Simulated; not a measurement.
# Re (triangular sheet): the cost of one run

Computed with an electronic-structure code (DFT PBE, with the methods named in each step, unless a step's input says otherwise).

1 further run of the same task is left out (it didn't finish).

### Step 1. The system as given

The structure is hexagonal, space group P6/mmm (No. 191). The conventional cell has a = 3.020 Å, b = 3.020 Å, c = 22.000 Å, α = 90.00°, β = 90.00°, γ = 120.00°. Re (site symmetry 6/mmm) is surrounded by 6 Re at 3.02 Å.

Structure file:

```cif
data_structure
_symmetry_space_group_name_H-M 'P 1'
_symmetry_Int_Tables_number 1
_cell_length_a 3.0200
_cell_length_b 3.0200
_cell_length_c 22.0000
_cell_angle_alpha 90.000
_cell_angle_beta 90.000
_cell_angle_gamma 120.000
_cell_volume 173.77
loop_
_atom_site_label
_atom_site_type_symbol
_atom_site_fract_x
_atom_site_fract_y
_atom_site_fract_z
_atom_site_occupancy
Re1 Re 0.00000 0.00000 0.50000 1
```

The structure is an invented prototype; whether it can be made, or is stable against buckling or phonons, isn't tested.

### Step 2. Cell and atoms relaxed in the plane, PAW

Input file input.yaml:

```yaml
crystal:
  lattice:
    - [3.02, 0.0, 0.0]
    - [-1.51, 2.6153967194, 0.0]
    - [0.0, 0.0, 22.0]
  atoms:
    - { symbol: Re, position: [0.0, 0.0, 0.5] }
  periodic: [true, true, false]
kpoints:
  mp_grid: { grid: [12, 12, 1] }
scf:
  occupations: { method: fermi_dirac, width: 0.03 }
hamiltonian:
  xc: pbe
  pseudopotentials: { kind: paw }
output:
  forces: true
  stress: true
relax:
  f_tol: 0.01
  max_steps: 60
  cell: {}
```

Command:

```sh
$ dft run input.yaml --threads 2 --pin off --max-ram 4096MiB --backend cpu --events-out ev --progress --plain --runs-dir out
```

What time and memory should one allow on 2 threads of Intel Xeon at 2.50GHz (Skylake/Cascade Lake), shared host?

About 34 s, with a peak of 0.43 GiB.
